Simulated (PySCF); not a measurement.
# C₃H₁₂GeP₂: runs on many settings, part 3 of 3

PySCF 2.14.0. Atoms count from 0. Earlier steps stand in the parts before.

### 6 J couplings: revPBE/cc-pVDZ

The job: settings as JSON, then the geometry in Å.

```
{"job": {"kind": "j", "xc": "revPBE", "basis": "cc-pVDZ"}, "charge": 0, "multiplicity": 1}
C     -2.771191    -0.401223    -0.087713
C     -1.275984    -0.225731    -0.319091
C     -0.489807    -0.219526     0.984300
Ge     1.460915     0.056667     0.642924
P      2.244056    -1.724976    -0.630159
P      1.747150     2.161798    -0.346609
H     -3.159073     0.408856     0.526680
H     -3.307318    -0.404091    -1.034136
H     -2.968162    -1.341780     0.422747
H     -0.911535    -1.039639    -0.954052
H     -1.098544     0.714571    -0.851477
H     -0.862484     0.571042     1.637377
H     -0.630288    -1.165968     1.507278
H      2.171649    -0.019281     2.010166
H      3.475524    -1.128588    -0.859243
H      1.718983    -1.198527    -1.799636
H      1.526328     2.813705     0.856976
H      3.121021     2.149010    -0.144646
```

Method: revPBE/cc-pVDZ indirect spin-spin coupling, non-relativistic, gas phase.

What it wrote:

```text
coarse grid: 65448 points
cycle   1  E = -2880.8076753833  dE = -4.064e-01  |g| = 5.543e-01  |ddm| = 7.674e+00
cycle   2  E = -2880.6653019512  dE =  1.424e-01  |g| = 8.895e-01  |ddm| = 2.926e+00
cycle   3  E = -2880.8923926845  dE = -2.271e-01  |g| = 9.513e-02  |ddm| = 1.794e+00
cycle   4  E = -2880.8951364330  dE = -2.744e-03  |g| = 3.341e-02  |ddm| = 2.549e-01
cycle   5  E = -2880.8954369898  dE = -3.006e-04  |g| = 1.207e-02  |ddm| = 7.488e-02
cycle   6  E = -2880.8954774254  dE = -4.044e-05  |g| = 2.776e-03  |ddm| = 2.564e-02
cycle   7  E = -2880.8954798298  dE = -2.404e-06  |g| = 7.889e-04  |ddm| = 7.880e-03
final grid: 134984 points
cycle   8  E = -2880.8956168000  dE =  2.534e-07  |g| = 1.298e-03  |ddm| = 7.175e-03
cycle   9  E = -2880.8956155890  dE =  1.211e-06  |g| = 2.235e-03  |ddm| = 9.418e-03
cycle  10  E = -2880.8956173972  dE = -1.808e-06  |g| = 1.431e-04  |ddm| = 6.031e-03
cycle  11  E = -2880.8956174038  dE = -6.609e-09  |g| = 2.125e-05  |ddm| = 2.718e-04
cycle  12  E = -2880.8956174040  dE = -1.455e-10  |g| = 5.479e-06  |ddm| = 4.758e-05
converged SCF energy = -2880.8956174040

Indirect spin-spin couplings (Hz)
  i      j    bonds     total        FC       PSO       DSO        SD
  0 C    1 C    1     46.364    46.445    -0.280     0.200         -
  0 C    2 C    2     -1.065    -0.926    -0.182     0.044         -
  0 C    4 P    4     -0.215    -0.211     0.052    -0.045    -0.011
  0 C    5 P    4     -0.180    -0.170     0.039    -0.041    -0.008
  0 C    6 H    1    129.344   127.798     0.850     0.696         -
  0 C    7 H    1    127.952   126.398     0.892     0.662         -
  0 C    8 H    1    129.277   127.733     0.849     0.695         -
  0 C    9 H    2     -1.828    -1.882     0.157    -0.102         -
  0 C   10 H    2     -1.822    -1.875     0.157    -0.104         -
  0 C   11 H    3      2.580     2.455     0.015     0.111         -
  0 C   12 H    3      2.158     2.043     0.022     0.092         -
  0 C   13 H    4      1.406     1.624     0.118    -0.336         -
  0 C   14 H    5     -0.154     0.001     0.100    -0.256         -
  0 C   17 H    5     -0.204    -0.037     0.100    -0.267         -
  1 C    2 C    1     44.440    44.578    -0.429     0.291         -
  1 C    4 P    3      0.608     0.644    -0.022     0.017    -0.032
  1 C    5 P    3      3.774     3.821    -0.064     0.020    -0.004
  1 C    6 H    2     -1.837    -1.931     0.191    -0.097         -
  1 C    7 H    2     -0.924    -0.987     0.186    -0.123         -
  1 C    8 H    2     -1.942    -2.033     0.187    -0.097         -
  1 C    9 H    1    132.378   130.634     0.641     1.103         -
  1 C   10 H    1    133.209   131.495     0.614     1.100         -
  1 C   11 H    2     -2.164    -2.392     0.157     0.071         -
  1 C   12 H    2     -2.221    -2.441     0.150     0.069         -
  1 C   13 H    3      3.519     4.066     0.095    -0.643         -
  1 C   15 H    4      0.338     0.145    -0.095     0.287         -
  2 C    4 P    2      6.773     6.861    -0.082    -0.059     0.053
  2 C    5 P    2      6.343     6.489    -0.143    -0.057     0.055
  2 C    6 H    3      2.196     1.984     0.048     0.165         -
  2 C    7 H    3      9.400     9.433     0.276    -0.309         -
  2 C    8 H    3      2.147     1.933     0.048     0.166         -
  2 C    9 H    2     -1.336    -1.599     0.092     0.171         -
  2 C   10 H    2     -1.549    -1.817     0.096     0.172         -
  2 C   11 H    1    134.462   132.365     0.808     1.290         -
  2 C   12 H    1    135.077   133.003     0.786     1.288         -
  2 C   13 H    2      2.886     3.299    -0.045    -0.368         -
  2 C   14 H    3      3.580     4.070     0.054    -0.544         -
  2 C   15 H    3     -0.354    -0.298    -0.011    -0.045         -
  2 C   16 H    3     -0.091    -0.084    -0.023     0.015         -
  2 C   17 H    3      3.102     3.583     0.047    -0.529         -
  4 P    5 P    2    -15.740   -13.585    -3.329    -0.144     1.319
  4 P    6 H    5      0.629     0.774     0.205    -0.312    -0.038
  4 P    7 H    5      0.163     0.195     0.162    -0.163    -0.031
  4 P    9 H    4      0.822     0.385     0.117     0.518    -0.197
  4 P   10 H    4     -0.187    -0.091     0.133    -0.130    -0.099
  4 P   11 H    3      7.064     7.590     0.172    -0.757     0.059
  4 P   12 H    3      0.888     0.847     0.126     0.007    -0.091
  4 P   13 H    2     19.385    20.042    -0.068    -0.571    -0.017
  4 P   14 H    1    140.239   134.008     5.232     0.801     0.197
  4 P   15 H    1    140.383   134.086     5.241     0.845     0.210
  4 P   16 H    3     -1.765    -0.718    -0.213    -0.768    -0.066
  4 P   17 H    3     -0.530    -0.139    -0.077    -0.117    -0.197
  5 P    7 H    5      0.374     0.393     0.157    -0.150    -0.025
  5 P    8 H    5      1.315     1.447     0.196    -0.304    -0.023
  5 P   10 H    4      0.568     0.246    -0.091     0.553    -0.140
  5 P   11 H    3     -0.371    -0.506     0.277    -0.005    -0.138
  5 P   12 H    3      3.907     4.434     0.158    -0.752     0.067
  5 P   13 H    2    -11.008    -9.641    -0.383    -0.723    -0.262
  5 P   14 H    3      1.244     1.107     0.158     0.089    -0.110
  5 P   15 H    3      3.407     3.291     0.047     0.177    -0.107
  5 P   16 H    1    134.797   128.776     5.048     0.793     0.179
  5 P   17 H    1    140.417   134.397     5.054     0.783     0.182
  6 H    7 H    2    -10.478   -10.058     2.163    -2.583         -
  6 H    8 H    2    -10.212    -9.850     2.108    -2.470         -
  6 H    9 H    3      8.996     9.650     1.907    -2.561         -
  6 H   10 H    3      2.339     2.095     0.414    -0.170         -
  6 H   11 H    4      0.658    -0.156    -0.877     1.690         -
  6 H   13 H    5     -0.726    -0.102     0.348    -0.973         -
  6 H   14 H    6     -0.405     0.197     0.421    -1.023         -
  6 H   17 H    6     -0.586     0.006     0.314    -0.907         -
  7 H    8 H    2    -10.498   -10.078     2.161    -2.581         -
  7 H    9 H    3      2.081     1.872     0.373    -0.165         -
  7 H   10 H    3      2.119     1.907     0.379    -0.167         -
  7 H   11 H    4     -0.351    -0.167     1.075    -1.259         -
  7 H   12 H    4     -0.382    -0.198     1.072    -1.256         -
  7 H   13 H    5     -0.469     0.387     0.563    -1.419         -
  7 H   14 H    6     -0.313     0.167     0.352    -0.832         -
  7 H   15 H    6      0.235     0.021     0.108     0.105         -
  7 H   16 H    6     -0.214    -0.004     0.336    -0.546         -
  7 H   17 H    6     -0.404     0.145     0.372    -0.920         -
  8 H    9 H    3      2.353     2.114     0.404    -0.166         -
  8 H   10 H    3      9.093     9.742     1.910    -2.559         -
  8 H   12 H    4      0.646    -0.144    -0.832     1.622         -
  8 H   13 H    5     -0.691    -0.094     0.341    -0.937         -
  8 H   14 H    6     -0.590     0.002     0.346    -0.939         -
  8 H   16 H    6     -0.279    -0.019     0.386    -0.646         -
  8 H   17 H    6     -0.412     0.219     0.421    -1.052         -
  9 H   10 H    2    -10.079   -10.436     1.637    -1.280         -
  9 H   11 H    3      9.515     9.967     1.813    -2.264         -
  9 H   12 H    3      2.719     2.045     0.294     0.379         -
  9 H   13 H    4     -2.028     0.118     0.435    -2.581         -
  9 H   14 H    5     -0.727     0.061     0.109    -0.898         -
  9 H   15 H    5      1.510     0.071    -1.161     2.600         -
  9 H   16 H    5     -0.706    -0.007     0.426    -1.125         -
  9 H   17 H    5     -0.863     0.062     0.296    -1.221         -
 10 H   11 H    3      2.319     1.685     0.360     0.275         -
 10 H   12 H    3      9.400     9.849     1.815    -2.264         -
 10 H   13 H    4     -2.150     0.117     0.453    -2.719         -
 10 H   14 H    5     -0.624     0.064     0.200    -0.888         -
 10 H   15 H    5      0.767     0.028    -0.380     1.118         -
 10 H   17 H    5     -0.954     0.046     0.131    -1.131         -
 11 H   12 H    2    -10.170   -10.938     1.838    -1.070         -
 11 H   13 H    3     -0.153     0.096     0.055    -0.304         -
 11 H   14 H    4     -1.297     0.191     0.543    -2.031         -
 11 H   15 H    4     -1.304    -0.483     0.584    -1.404         -
 11 H   16 H    4      0.784     0.058    -0.495     1.221         -
 11 H   17 H    4     -1.278    -0.178     0.320    -1.420         -
 12 H   13 H    3     -0.010     0.104     0.008    -0.121         -
 12 H   14 H    4     -1.516    -0.217     0.389    -1.687         -
 12 H   15 H    4     -0.326     0.045     0.244    -0.615         -
 12 H   16 H    4     -0.818    -0.135     0.485    -1.168         -
 12 H   17 H    4     -1.363     0.091     0.527    -1.982         -
 13 H   14 H    3     -0.124     0.226     0.061    -0.411         -
 13 H   15 H    3      3.817     6.720     0.510    -3.413         -
 13 H   16 H    3      2.598     2.202    -0.132     0.529         -
 13 H   17 H    3      2.238     2.045    -0.075     0.268         -
 14 H   15 H    2    -12.208   -12.894     0.794    -0.108         -
 14 H   16 H    4     -0.987    -0.112     0.253    -1.128         -
 14 H   17 H    4      1.062     0.014    -0.429     1.477         -
 15 H   16 H    4     -1.195    -0.052     0.317    -1.460         -
 15 H   17 H    4     -0.168    -0.155     0.011    -0.024         -
 16 H   17 H    2    -12.197   -12.811     0.836    -0.223         -
```

Run time: 43 s. Hardware: 1 thread of Intel Xeon 6975P-C, shared host; peak memory 0.74 GiB.

This basis has no tight s functions, so the Fermi-contact terms are rough.

This run: J(P4,H14) 139.0 Hz, J(C2,H11) 134.8 Hz, J(C1,H9) 132.8 Hz (means over like pairs).

### 7 Comparing the runs: spin-spin couplings

Couplings (Hz), each a mean over the pairs like the one named, with basis size and wall time:

| run | P4–H14 | C2–H11 | C1–H9 | C0–H6 | C0–C1 | C1–C2 | P4–P5 | functions | time |
| --- | --- | --- | --- | --- | --- | --- | --- | --- | --- |
| wB97X/pcSseg-1 | 169.3 | 132.5 | 129.6 | 126.9 | 43.3 | 42.8 | -19.4 | 200 | 90 s |
| PBE0/pcseg-1 | 171.2 | 139.9 | 136.8 | 134.4 | 44.7 | 43.2 | -20.5 | 165 | 42 s |
| revPBE/cc-pVDZ | 139.0 | 134.8 | 132.8 | 128.9 | 46.4 | 44.4 | -15.7 | 165 | 43 s |

### 8 Outcome

The summary covers parts 1 to 3.

| quantity | value |
| --- | --- |
| largest coupling of the table (wB97X/pcSseg-1) | 1J(P,H) P4–H14, 169.3 Hz (mean over like pairs) |
| 13C shifts against TMS (BLYP/pcSseg-1) | 30.1, 27.0, 21.7 ppm |
| 1H shifts against TMS (BLYP/pcSseg-1, means over atoms taken as alike) | 5.47, 1.52, 1.23, 1.12, 1.12 ppm |
| 31P shifts against PH3 (BLYP/pcSseg-1, means over atoms taken as alike) | 24.3 ppm |
| shieldings of Ge (BLYP/pcSseg-1) | Ge3 1295.7 ppm |
| range of J(P4,H14), mean over like pairs | 139.0 to 171.2 Hz |
| property runs in this session | 5, of which 1 failed and 0 gave unsound results |

In words: Single values in the summary come from the first sound run of each kind (wB97X/pcSseg-1; BLYP/pcSseg-1), which need not be the best level. Of the pairs tabulated at wB97X/pcSseg-1, P4–H14 (mean over like pairs) couples most strongly (169.3 Hz; Fermi contact 161.3 Hz). Couplings across rotatable bonds belong to this one conformer; where others are populated, the observed values are averages, and the simulated multiplets take (2 J gauche + J anti)/3 across rotating chain bonds. At BLYP/pcSseg-1: Shielding is most anisotropic at Ge3 (span 187 ppm, paramagnetic term -1463 ppm). The coupling P4–H14, as a mean over pairs of its kind, runs from 139.0 Hz (revPBE/cc-pVDZ) to 171.2 Hz (PBE0/pcseg-1). Spin-orbit coupling is left out, which matters for shieldings and couplings at and beside the heavy atoms. Couplings from bases without tight functions are rough.
